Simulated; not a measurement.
# Na4Li2Hg: a trial structure relaxed, part 3 of 3

Where does Na4Li2Hg go from the start given, K2NiF4 type (I4/mmm, No. 139)?

DFT PBE, scalar-relativistic, plane waves, PAW. Earlier steps stand in the parts before.

## 4. Full relaxation

Contents of input.yaml:

```yaml
crystal:
  lattice:
    - [-2.8431682881, 2.8431682881, 8.0366238171]
    - [2.8431682881, -2.8431682881, 8.0366238171]
    - [2.8431682881, 2.8431682881, -8.0366238171]
  atoms:
    - { symbol: Na, position: [0.5, 0.0, 0.5] }
    - { symbol: Na, position: [0.0, 0.5, 0.5] }
    - { symbol: Na, position: [0.1890127833, 0.1890127833, 0.0] }
    - { symbol: Na, position: [0.8109872167, 0.8109872167, 0.0] }
    - { symbol: Li, position: [0.3983177117, 0.3983177117, 0.0] }
    - { symbol: Li, position: [0.6016822883, 0.6016822883, 0.0] }
    - { symbol: Hg, position: [0.0, 0.0, 0.0] }
basis:
  ecutwfc: 420
kpoints:
  mp_grid: { grid: [10, 10, 10] }
hamiltonian:
  xc: pbe
scf:
  occupations: { method: gaussian, width: 0.1 }
output:
  forces: true
  stress: true
  eigenvalues: true
relax:
  adjacent_minimum: "off"
  f_tol: 0.01
  max_steps: 80
  cell: { stress_tol: 0.05 }
```

Launch:

```bash
$ dft run input.yaml --threads 1 --pin off --max-ram 2560MiB --backend cpu --events-out ev --progress --plain --runs-dir out
```

Standard output:

```text
Warning: RAYON_NUM_THREADS=1 ignored (pool sized by the plan → 1); use --threads N
basis.fft_grid_basis auto: the FFT boxes are laid along the combinations [[1, 0, 1], [0, 1, 1], [0, 0, 1]] of the cell's own vectors, 5.686, 5.686 and 8.986 Å long. The dense box has 40×40×64 points. Along the cell's own vectors, as sized, it would have 64×64×64, 2.56 times as many. Of the 16 symmetry operations that the crystal satisfies within crystal.symmetry.tolerance (time reversal apart; of a slab, those that keep its plane) the dense box along the cell's own vectors carries 16, and the one as laid loses 12 of those. basis.fft_grid_basis: typed keeps the cell's own vectors: state it where this run's energies or levels are differenced outside the engine with another run's, or held beside a run that keeps those vectors.
Engine: dft, aarch64-unknown-linux-gnu
Pseudopotentials: kind: paw
Pseudopotential: Na, paw, valence charge 9, recommended cutoff 420 eV (normal), Na.paw
Pseudopotential: Li, paw, valence charge 3, recommended cutoff 420 eV (normal), Li.paw
Pseudopotential: Hg, paw, valence charge 20, recommended cutoff 420 eV (normal), Hg.paw
Functional definition: PBE
  parameter kappa = 0.804
  parameter beta = 0.06672455060314922
  exchange = pbe_x(kappa = kappa, mu = beta*pi^2/3)
  correlation = pbe_c(beta = beta)
Crystal: 7 atoms, lattice volume = 259.860 Å³
Basis set: ecut = 420 eV, 5091 PW (Γ), FFT grids on a1+a3, a2+a3, a3, exchange–correlation on 80×80×128 points (8 copies of the dense FFT grid, shifted against one another)
Bands: 38, of which v1, the nominal top of the filled ones, is band 31 counted from 1 (30 counted from 0)
Symmetry: 16 space group operations
Space group: I4/mmm (ITA 139), of the structure as read, at distance tolerance 6.4e-5 Å
k-points: 102 of 1000
Non-local potential: Na, projectors of the file, l = 0: 3, l = 1: 2, l = 2: 1
Non-local potential: Li, projectors of the file, l = 0: 3, l = 1: 2, l = 2: 1
Non-local potential: Hg, projectors of the file, l = 0: 3, l = 1: 2, l = 2: 2, l = 3: 1
PAW form: soft (Blöchl's): semilocal exchange-correlation on the pseudo side does not see the compensation charge
PAW one-centre angular grid: Na, 110 points (default); XC on 64 Gauss nodes
PAW one-centre angular grid: Li, 110 points (default); XC on 64 Gauss nodes
PAW one-centre angular grid: Hg, 590 points (default); XC on 64 Gauss nodes
Initial density: superposition of atomic densities (neutral atoms: chi_scale 0, normalization atom), corrected by the library's trained network
Initial wavefunctions: pseudopotential atomic-orbital guess
Functional: x = pbe(κ = 0.804, μ = 0.2195149727645171), c = pbe(β = 0.06672455060314922)
SCF iter   1: F=—  HF=-20167.737947 eV  |F-HF|=—  |Δ(HF+E_count)|=         —  Δρ=2.13e-3  dr2=9.13e-2  ethr=1.77e-3  ⟨swp⟩=8.6  Hψ=16710  notcnv=0
preconditioner: auto → LDOS  [metal: Δε(μ)=0.015 eV  Ē_g=6.608 eV  σ=0.100 eV  W_gap=0.09  n_scr=32 (ndim 8)  ℏωp=9.8 eV  f_vac=0.025  D(μ)=3.24/eV (n_scr^D=10)  β→1.0]
SCF iter   2: F=—  HF=-20167.728067 eV  |F-HF|=—  |Δ(HF+E_count)|=   9.88e-3  Δρ=1.18e-3  dr2=5.77e-3  ethr=1.47e-4  ⟨swp⟩=2.0  Hψ=5022  notcnv=0  defer=9
preconditioner: auto → Kerker (q_TF=auto, 2.149 Å⁻¹)  [metal: Δε(μ)=0.011 eV  Ē_g=6.771 eV  σ=0.100 eV  W_gap=0.06  n_scr=32 (ndim 8)  ℏωp=9.8 eV  f_vac=0.008  D(μ)=3.53/eV (n_scr^D=16)  β→0.5]
SCF iter   3: F=—  HF=-20167.727424 eV  |F-HF|=—  |Δ(HF+E_count)|=   6.43e-4  Δρ=4.21e-4  dr2=1.57e-3  ethr=9.31e-6  ⟨swp⟩=2.0  Hψ=6729  notcnv=0  defer=9
SCF iter   4: F=—  HF=-20167.727452 eV  |F-HF|=—  |Δ(HF+E_count)|=   2.82e-5  Δρ=2.36e-4  dr2=4.43e-4  ethr=2.53e-6  ⟨swp⟩=1.6  Hψ=3806  notcnv=0  defer=9
SCF iter   5: F=—  HF=-20167.727426 eV  |F-HF|=—  |Δ(HF+E_count)|=   2.55e-5  Δρ=6.64e-5  dr2=2.14e-5  ethr=7.15e-7  ⟨swp⟩=2.0  Hψ=4097  notcnv=0  defer=9
SCF iter   6: F=—  HF=-20167.727504 eV  |F-HF|=—  |Δ(HF+E_count)|=   7.77e-5  Δρ=2.98e-5  dr2=3.41e-6  ethr=3.44e-8  ⟨swp⟩=2.0  Hψ=6487  notcnv=0  defer=9
SCF iter   7: F=—  HF=-20167.727504 eV  |F-HF|=—  |Δ(HF+E_count)|=   2.66e-7  Δρ=8.68e-6  dr2=3.89e-7  ethr=5.50e-9  ⟨swp⟩=2.0  Hψ=6485  notcnv=0  defer=9
SCF iter   8: F=-20167.727504 eV  HF=-20167.727504 eV  |F-HF|=1.49e-8  |Δ(HF+E_count)|=   1.85e-8  Δρ=3.11e-6  dr2=4.68e-8  ethr=1.61e-10  ⟨swp⟩=10.1  Hψ=15637  notcnv=0
SCF 1 converged in 8 iterations: F = -20167.727504 eV  dr2 = 4.68e-8
relax step   1: F+E_penalty+E_count = -20167.72750389 eV  Δ(F+E_penalty+E_count) = +0.000e0 eV  max|allowed force component| = 3.032e-2 eV/Å  Δτ_max = 0.0000 Å  P = +0.167 GPa  Ω = 259.860 Å³  (8 SCF iters, dr2 threshold 1.00e-7 eV, accepted)
Crystal: 7 atoms, lattice volume = 262.000 Å³
Basis set: ecut = 420 eV, 5131 PW (Γ), FFT grids on a1+a3, a2+a3, a3, exchange–correlation on 80×80×128 points (8 copies of the dense FFT grid, shifted against one another)
Initial density: handed on by an earlier stage of this run
Initial wavefunctions: those handed on with the density
iter 1 solved again at ethr=1.22e-6 eV; its pass at ethr=3.10e-3 eV (dr2=7.57e-4 eV) is discarded
SCF iter   1: F=—  HF=-20167.730090 eV  |F-HF|=—  |Δ(HF+E_count)|=         —  Δρ=3.72e-4  dr2=1.17e-3  ethr=1.22e-6  ⟨swp⟩=2.0  Hψ=16967  notcnv=0
eigensolver tolerance schedule calibrated: the retry pair's looser diagonalisation under-reported the residual by θ = 0.35 (0.10/decade); ethr = c·dr2/N_el runs at the constant in force after the calibration composes with the one it found (an armed cap, an earlier calibration), c = 9.2e-2
preconditioner: auto → Kerker (q_TF=auto, 2.146 Å⁻¹)  [metal: Δε(μ)=0.010 eV  Ē_g=6.734 eV  σ=0.100 eV  W_gap=0.06  n_scr=32 (ndim 8)  ℏωp=9.7 eV  f_vac=0.003  D(μ)=3.55/eV (n_scr^D=16)]
SCF iter   2: F=—  HF=-20167.729854 eV  |F-HF|=—  |Δ(HF+E_count)|=   2.36e-4  Δρ=1.91e-4  dr2=3.80e-4  ethr=1.22e-6  ⟨swp⟩=2.0  Hψ=4712  notcnv=0
SCF iter   3: F=—  HF=-20167.729741 eV  |F-HF|=—  |Δ(HF+E_count)|=   1.12e-4  Δρ=5.49e-5  dr2=4.63e-5  ethr=5.66e-7  ⟨swp⟩=2.0  Hψ=4732  notcnv=0
SCF iter   4: F=—  HF=-20167.729809 eV  |F-HF|=—  |Δ(HF+E_count)|=   6.78e-5  Δρ=2.09e-5  dr2=8.15e-6  ethr=6.90e-8  ⟨swp⟩=2.0  Hψ=4802  notcnv=0
SCF iter   5: F=—  HF=-20167.729808 eV  |F-HF|=—  |Δ(HF+E_count)|=   1.34e-6  Δρ=1.26e-5  dr2=8.35e-7  ethr=1.21e-8  ⟨swp⟩=2.9  Hψ=6659  notcnv=0
SCF iter   6: F=-20167.729807 eV  HF=-20167.729807 eV  |F-HF|=5.00e-8  |Δ(HF+E_count)|=   2.36e-7  Δρ=4.08e-6  dr2=1.08e-7  ethr=1.69e-10  ⟨swp⟩=3.0  Hψ=14386  notcnv=0
SCF 2 converged in 6 iterations: F = -20167.729807 eV  dr2 = 1.08e-7
relax step   2: F+E_penalty+E_count = -20167.72980726 eV  Δ(F+E_penalty+E_count) = -2.303e-3 eV  max|allowed force component| = 1.247e-2 eV/Å  Δτ_max = 0.0103 Å  P = +0.082 GPa  Ω = 262.000 Å³  energy of the carried Pulay correction = -8.683e-5 eV  (6 SCF iters, dr2 threshold 1.14e-7 eV, accepted)
Crystal: 7 atoms, lattice volume = 264.063 Å³
Basis set: ecut = 420 eV, 5171 PW (Γ), FFT grids on a1+a3, a2+a3, a3, exchange–correlation on 80×80×128 points (8 copies of the dense FFT grid, shifted against one another)
iter 1 solved again at ethr=8.54e-7 eV; its pass at ethr=3.10e-3 eV (dr2=5.30e-4 eV) is discarded
SCF iter   1: F=—  HF=-20167.730691 eV  |F-HF|=—  |Δ(HF+E_count)|=         —  Δρ=3.47e-4  dr2=8.90e-4  ethr=8.54e-7  ⟨swp⟩=2.0  Hψ=16878  notcnv=0
eigensolver tolerance schedule calibrated: the retry pair's looser diagonalisation under-reported the residual by θ = 0.40 (0.11/decade); ethr = c·dr2/N_el runs at the constant in force after the calibration composes with the one it found (an armed cap, an earlier calibration), c = 7.7e-2
preconditioner: auto → Kerker (q_TF=auto, 2.143 Å⁻¹)  [metal: Δε(μ)=0.000 eV  Ē_g=6.719 eV  σ=0.100 eV  W_gap=0.00  n_scr=32 (ndim 8)  ℏωp=9.7 eV  f_vac=0.003  D(μ)=3.58/eV (n_scr^D=16)]
SCF iter   2: F=—  HF=-20167.730495 eV  |F-HF|=—  |Δ(HF+E_count)|=   1.96e-4  Δρ=1.70e-4  dr2=2.62e-4  ethr=8.54e-7  ⟨swp⟩=2.0  Hψ=4727  notcnv=0
SCF iter   3: F=—  HF=-20167.730419 eV  |F-HF|=—  |Δ(HF+E_count)|=   7.67e-5  Δρ=5.17e-5  dr2=3.51e-5  ethr=3.27e-7  ⟨swp⟩=2.0  Hψ=4797  notcnv=0
SCF iter   4: F=—  HF=-20167.730485 eV  |F-HF|=—  |Δ(HF+E_count)|=   6.68e-5  Δρ=1.90e-5  dr2=5.93e-6  ethr=4.38e-8  ⟨swp⟩=2.0  Hψ=4805  notcnv=0
SCF iter   5: F=—  HF=-20167.730484 eV  |F-HF|=—  |Δ(HF+E_count)|=   9.15e-7  Δρ=1.14e-5  dr2=7.12e-7  ethr=7.40e-9  ⟨swp⟩=2.9  Hψ=6699  notcnv=0
SCF iter   6: F=—  HF=-20167.730484 eV  |F-HF|=—  |Δ(HF+E_count)|=   1.94e-7  Δρ=3.73e-6  dr2=8.91e-8  ethr=8.88e-10  ⟨swp⟩=2.0  Hψ=6503  notcnv=0
SCF iter   7: F=-20167.730484 eV  HF=-20167.730484 eV  |F-HF|=1.64e-9  |Δ(HF+E_count)|=   1.20e-8  Δρ=1.67e-6  dr2=1.46e-8  ethr=3.41e-11  ⟨swp⟩=4.2  Hψ=11701  notcnv=0
SCF 3 converged in 7 iterations: F = -20167.730484 eV  dr2 = 1.46e-8
relax step   3: F+E_penalty+E_count = -20167.73048424 eV  Δ(F+E_penalty+E_count) = -6.770e-4 eV  max|allowed force component| = 1.072e-3 eV/Å  Δτ_max = 0.0059 Å  P = +0.003 GPa  Ω = 264.063 Å³  energy of the carried Pulay correction = -1.698e-4 eV  (7 SCF iters, dr2 threshold 2.73e-8 eV, accepted)
Initial wavefunctions: pseudopotential atomic-orbital guess (no wavefunctions were taken with the density)
iter 1 solved again at ethr=3.49e-6 eV; its pass at ethr=3.10e-3 eV (dr2=2.16e-3 eV) is discarded
SCF iter   1: F=—  HF=-20167.728222 eV  |F-HF|=—  |Δ(HF+E_count)|=         —  Δρ=2.05e-4  dr2=4.35e-6  ethr=3.49e-6  ⟨swp⟩=2.2  Hψ=22454  notcnv=0
eigensolver tolerance schedule: the retry pair's looser diagonalisation over-reported the residual by 496.39 of it (diagonalisation noise at 1.27 of the residual, at the tolerance the schedule requests for it); recorded, not acted on — ethr = c·dr2/N_el stays at c = 1.0e-1
preconditioner: auto → Kerker (q_TF=auto, 2.143 Å⁻¹)  [metal: Δε(μ)=0.010 eV  Ē_g=6.700 eV  σ=0.100 eV  W_gap=0.06  n_scr=32 (ndim 8)  ℏωp=9.7 eV  f_vac=0.003  D(μ)=3.59/eV (n_scr^D=16)]
SCF iter   2: F=—  HF=-20167.730099 eV  |F-HF|=—  |Δ(HF+E_count)|=   1.88e-3  Δρ=1.04e-4  dr2=6.28e-7  ethr=7.02e-9  ⟨swp⟩=2.2  Hψ=7127  notcnv=0
SCF iter   3: F=—  HF=-20167.730636 eV  |F-HF|=—  |Δ(HF+E_count)|=   5.37e-4  Δρ=1.49e-5  dr2=8.12e-8  ethr=1.01e-9  ⟨swp⟩=2.0  Hψ=6265  notcnv=0
SCF iter   4: F=—  HF=-20167.730646 eV  |F-HF|=—  |Δ(HF+E_count)|=   1.05e-5  Δρ=2.49e-6  dr2=3.88e-8  ethr=1.31e-10  ⟨swp⟩=3.0  Hψ=7092  notcnv=0
SCF iter   5: F=—  HF=-20167.730646 eV  |F-HF|=—  |Δ(HF+E_count)|=   1.52e-7  Δρ=9.34e-7  dr2=1.55e-8  ethr=6.26e-11  ⟨swp⟩=1.0  Hψ=3878  notcnv=0
SCF iter   6: F=—  HF=-20167.730646 eV  |F-HF|=—  |Δ(HF+E_count)|=  1.16e-10  Δρ=5.01e-7  dr2=3.57e-9  ethr=2.50e-11  ⟨swp⟩=1.6  Hψ=3956  notcnv=0
SCF iter   7: F=—  HF=-20167.730646 eV  |F-HF|=—  |Δ(HF+E_count)|=  1.67e-10  Δρ=1.90e-7  dr2=1.83e-10  ethr=5.76e-12  ⟨swp⟩=2.0  Hψ=4139  notcnv=0
SCF iter   8: F=—  HF=-20167.730646 eV  |F-HF|=—  |Δ(HF+E_count)|=  4.00e-11  Δρ=1.24e-7  dr2=2.96e-10  ethr=1.00e-12  ⟨swp⟩=4.8  Hψ=13686  notcnv=0
SCF iter   9: F=-20167.730646 eV  HF=-20167.730646 eV  |F-HF|=2.18e-11  |Δ(HF+E_count)|=  4.00e-11  Δρ=2.56e-8  dr2=7.36e-12  ethr=1.00e-12  ⟨swp⟩=3.0  Hψ=11998  notcnv=0
SCF 4 converged in 9 iterations: F = -20167.730646 eV  dr2 = 7.36e-12
relax step   4: F+E_penalty+E_count = -20167.73064623 eV  Δ(F+E_penalty+E_count) = -1.620e-4 eV  max|allowed force component| = 1.072e-3 eV/Å  Δτ_max = 0.0000 Å  P = +0.002 GPa  Ω = 264.063 Å³  stress off target by 6.04e-3 GPa  SCF on the basis re-selected at this cell (its energy is not comparable with the rows above)  (9 SCF iters)
basis re-selected at this cell: Δ(F+E_penalty+E_count) = -1.620e-4 eV, ΔP = -0.001 GPa vs the last step (what re-selecting the basis moved, of the pressure what is left beyond the Pulay correction that the steps carried, after the strain that the cell walked since its last selection, with what the two solves' SCF thresholds leave and, on support functions, any second-order correction that the steps lacked; it is no measure of the basis error at this ecutwfc). This SCF's stress stands 6.04e-3 GPa from its target on what of the cell is left free (relax.cell.stress_tol is 5.00e-2 GPa) and its largest allowed force component is 1.07e-3 eV/Å (relax.f_tol is 1.00e-2 eV/Å): within both
SCF converged after 9 iterations
Free energy (F): -20167.730646 eV
Harris-Foulkes:  -20167.730646 eV  (|F-HF|=2.18e-11)
Internal energy: -20167.712724 eV  (E = F + TS)
E sigma→0 (E₀):  -20167.721685 eV
Entropy (-TS):   -0.017923 eV (-2.560 meV/atom)
Fermi energy:    1.962463 eV
--- Per-component energies (eV) ---
  E_band       = -1790.522996
  E_kinetic    = 1126.834225
  E_local      = -11769.763354  (includes V_loc(G=0)·N_el)
  E_nonlocal   = 464.838144
  E_hartree    = 4749.908127
  E_xc         = -393.551639
  E_vxc        = -484.686224  (∫ρ·V_xc dr)
  E_paw        = -11039.186889  (= ΣΔE_a)
  E_vpaw       = -627.562827  (= ΣTr[D̂ρ^β])
  E_aug_tail   = 0.000868  (compensation charges beyond the density's cutoff)
  E_ewald      = -3306.792206
  E_smearing   = -0.017923  (= −TS)
  E_closure    = 0.000000  (closes the sum)
  Σ components = -20167.730646   (vs F -20167.730646, Δ=0.00e0)
--- Forces (eV/Å), atoms counted from 1 ---
  atom   1  Na     0.00000000     0.00000000     0.00000000
  atom   2  Na     0.00000000     0.00000000    -0.00000000
  atom   3  Na     0.00000000    -0.00000000    -0.00006547
  atom   4  Na     0.00000000    -0.00000000     0.00006547
  atom   5  Li     0.00000000     0.00000000     0.00107247
  atom   6  Li     0.00000000    -0.00000000    -0.00107247
  atom   7  Hg    -0.00000000     0.00000000     0.00000000
  max |Σ_I F_I| component: 1.08e-18 eV/Å
--- Stress (GPa, compression-positive) ---
        0.005922       0.000000       0.000000
        0.000000       0.005922       0.000000
        0.000000      -0.000000      -0.006036
  P = ⅓ Tr σ = 0.0019 GPa (0.019 kbar)
--- Band table (eV; the first three rows and the last of 102) ---
  k-point 0: bands = ["-113.4745", "-61.9124", "-61.9124", "-61.8852", "-51.1458", "-51.1457", "-50.6563", "-50.6559", "-45.8829", "-45.8818", "-23.0701", "-23.0690", "-23.0618", "-23.0618", "-23.0603", "-23.0603", "-22.5919", "-22.5919", "-22.5843", "-22.5826", "-22.5771", "-22.5771", "-5.4489", "-5.3740", "-5.3281", "-5.2908", "-5.2908", "-3.2926", "0.5049", "1.0406", "1.9284", "2.3951", "2.3951", "3.8735", "4.0535", "4.0535", "4.9581", "4.9908"]
  k-point 1: bands = ["-113.4745", "-61.9124", "-61.9124", "-61.8852", "-51.1458", "-51.1457", "-50.6563", "-50.6559", "-45.8829", "-45.8818", "-23.0701", "-23.0691", "-23.0618", "-23.0616", "-23.0604", "-23.0603", "-22.5925", "-22.5915", "-22.5842", "-22.5827", "-22.5779", "-22.5769", "-5.4431", "-5.3711", "-5.3287", "-5.2910", "-5.2910", "-3.2423", "0.5026", "1.1204", "1.5887", "2.1631", "3.0105", "3.2375", "3.6228", "4.8029", "5.2156", "5.3250"]
  k-point 2: bands = ["-113.4745", "-61.9124", "-61.9124", "-61.8852", "-51.1458", "-51.1457", "-50.6562", "-50.6560", "-45.8829", "-45.8818", "-23.0700", "-23.0691", "-23.0619", "-23.0612", "-23.0609", "-23.0602", "-22.5943", "-22.5905", "-22.5840", "-22.5829", "-22.5797", "-22.5762", "-5.4277", "-5.3640", "-5.3304", "-5.2915", "-5.2915", "-3.1044", "0.4369", "1.3545", "1.4977", "1.7159", "2.6725", "3.0719", "3.8529", "4.0605", "5.5224", "5.9922"]
  k-point 101: bands = ["-113.4745", "-61.9124", "-61.9124", "-61.8852", "-51.1458", "-51.1457", "-50.6563", "-50.6559", "-45.8829", "-45.8818", "-23.0696", "-23.0695", "-23.0618", "-23.0618", "-23.0603", "-23.0603", "-22.5919", "-22.5919", "-22.5843", "-22.5826", "-22.5771", "-22.5771", "-5.4490", "-5.3737", "-5.3281", "-5.2908", "-5.2908", "-3.2598", "-0.1525", "1.4654", "2.2820", "2.2820", "3.2901", "3.5343", "4.4272", "5.0091", "5.0091", "5.1491"]
--- Relaxed structure (3 steps of the walk, 3 accepted, 1 SCFs on fresh bases) ---
  F+E_penalty+E_count = -20167.73064623 eV   max|allowed force component| = 1.072e-3 eV/Å   (the final SCF, on the basis selected at the relaxed cell)
  cell:  # Å, volume = 264.0633 Å³
    - [-2.863811822409692, 2.863811822409692, 8.049317930412995]
    - [2.863811822409692, -2.863811822409692, 8.049317930412995]
    - [2.863811822409692, 2.863811822409692, -8.049317930412995]
  atoms:
    - { symbol: Na, position: [0.5, -1.541801912501854e-20, 0.5] }
    - { symbol: Na, position: [-1.5418019125018738e-20, 0.5, 0.5] }
    - { symbol: Na, position: [0.1891453012193114, 0.1891453012193114, -1.598741268606454e-34] }
    - { symbol: Na, position: [0.8108546987806886, 0.8108546987806886, -8.946962007398874e-35] }
    - { symbol: Li, position: [0.39730891464345147, 0.39730891464345147, 3.1279009574167173e-35] }
    - { symbol: Li, position: [0.6026910853565486, 0.6026910853565486, 5.595473175409181e-35] }
    - { symbol: Hg, position: [-1.5418019125018732e-20, -1.541801912501879e-20, -1.0773201275261068e-35] }
```

Wall time 4 min (1 thread of Arm Neoverse V1, shared host); peak memory 0.94 GiB.

Relaxation path:

| step | E - E(step 1) (eV/cell) | largest force component (eV/Å) | pressure (GPa) | volume (Å³) |
| --- | --- | --- | --- | --- |
| 1 | 0.0000 | 0.0303 | 0.17 | 259.86 |
| 2 | -0.0023 | 0.0125 | 0.08 | 262.00 |
| 3 | -0.0030 | 0.0011 | 0.00 | 264.06 |
| 4 | -0.0031 | 0.0011 | 0.00 | 264.06 |

Step 1 is the start. Step 4 repeats the geometry before it on a plane-wave basis chosen anew for that cell, so its energy need not be comparable with the rows above.

Lengths and angles in the start's conventional setting:

|  | before | after | change |
| --- | --- | --- | --- |
| a (Å) | 5.686 | 5.728 | +0.7 % |
| b (Å) | 5.686 | 5.728 | +0.7 % |
| c (Å) | 16.073 | 16.099 | +0.2 % |
| volume (Å³/atom) | 37.12 | 37.72 | +1.6 % |
| shortest distance (Å) | 2.843 | 2.864 | +0.7 % |
| space group (0.01 Å) | I4/mmm | I4/mmm | same |

Forces and stress were held to the start's 16 operations: a distortion of lower symmetry was not tested.

## 5. Results

The summary covers parts 1 to 3. Changes of volume or cell count from the first structure of part 1.

Formation energies count from the elements, computed with the same settings in runs not shown here.

```
                          quantity                                                                       value
               cell (conventional)  a = 5.728 Å, b = 5.728 Å, c = 16.099 Å, α = 90.00°, β = 90.00°, γ = 90.00°
                       space group                                                            I4/mmm (No. 139)
                            volume                                                               37.72 Å³/atom
                   gap on the mesh                                                                none (metal)
formation energy from the elements                                                              +0.108 eV/atom
```

**Reading.** The space group stayed I4/mmm, and from the first guess the volume went from 17.99 to 37.72 Å³/atom. The formation energy of +0.11 eV/atom is positive, so the elements lie lower than this structure; another structure of the compound can lie lower. Spin-orbit coupling is left out for Hg.
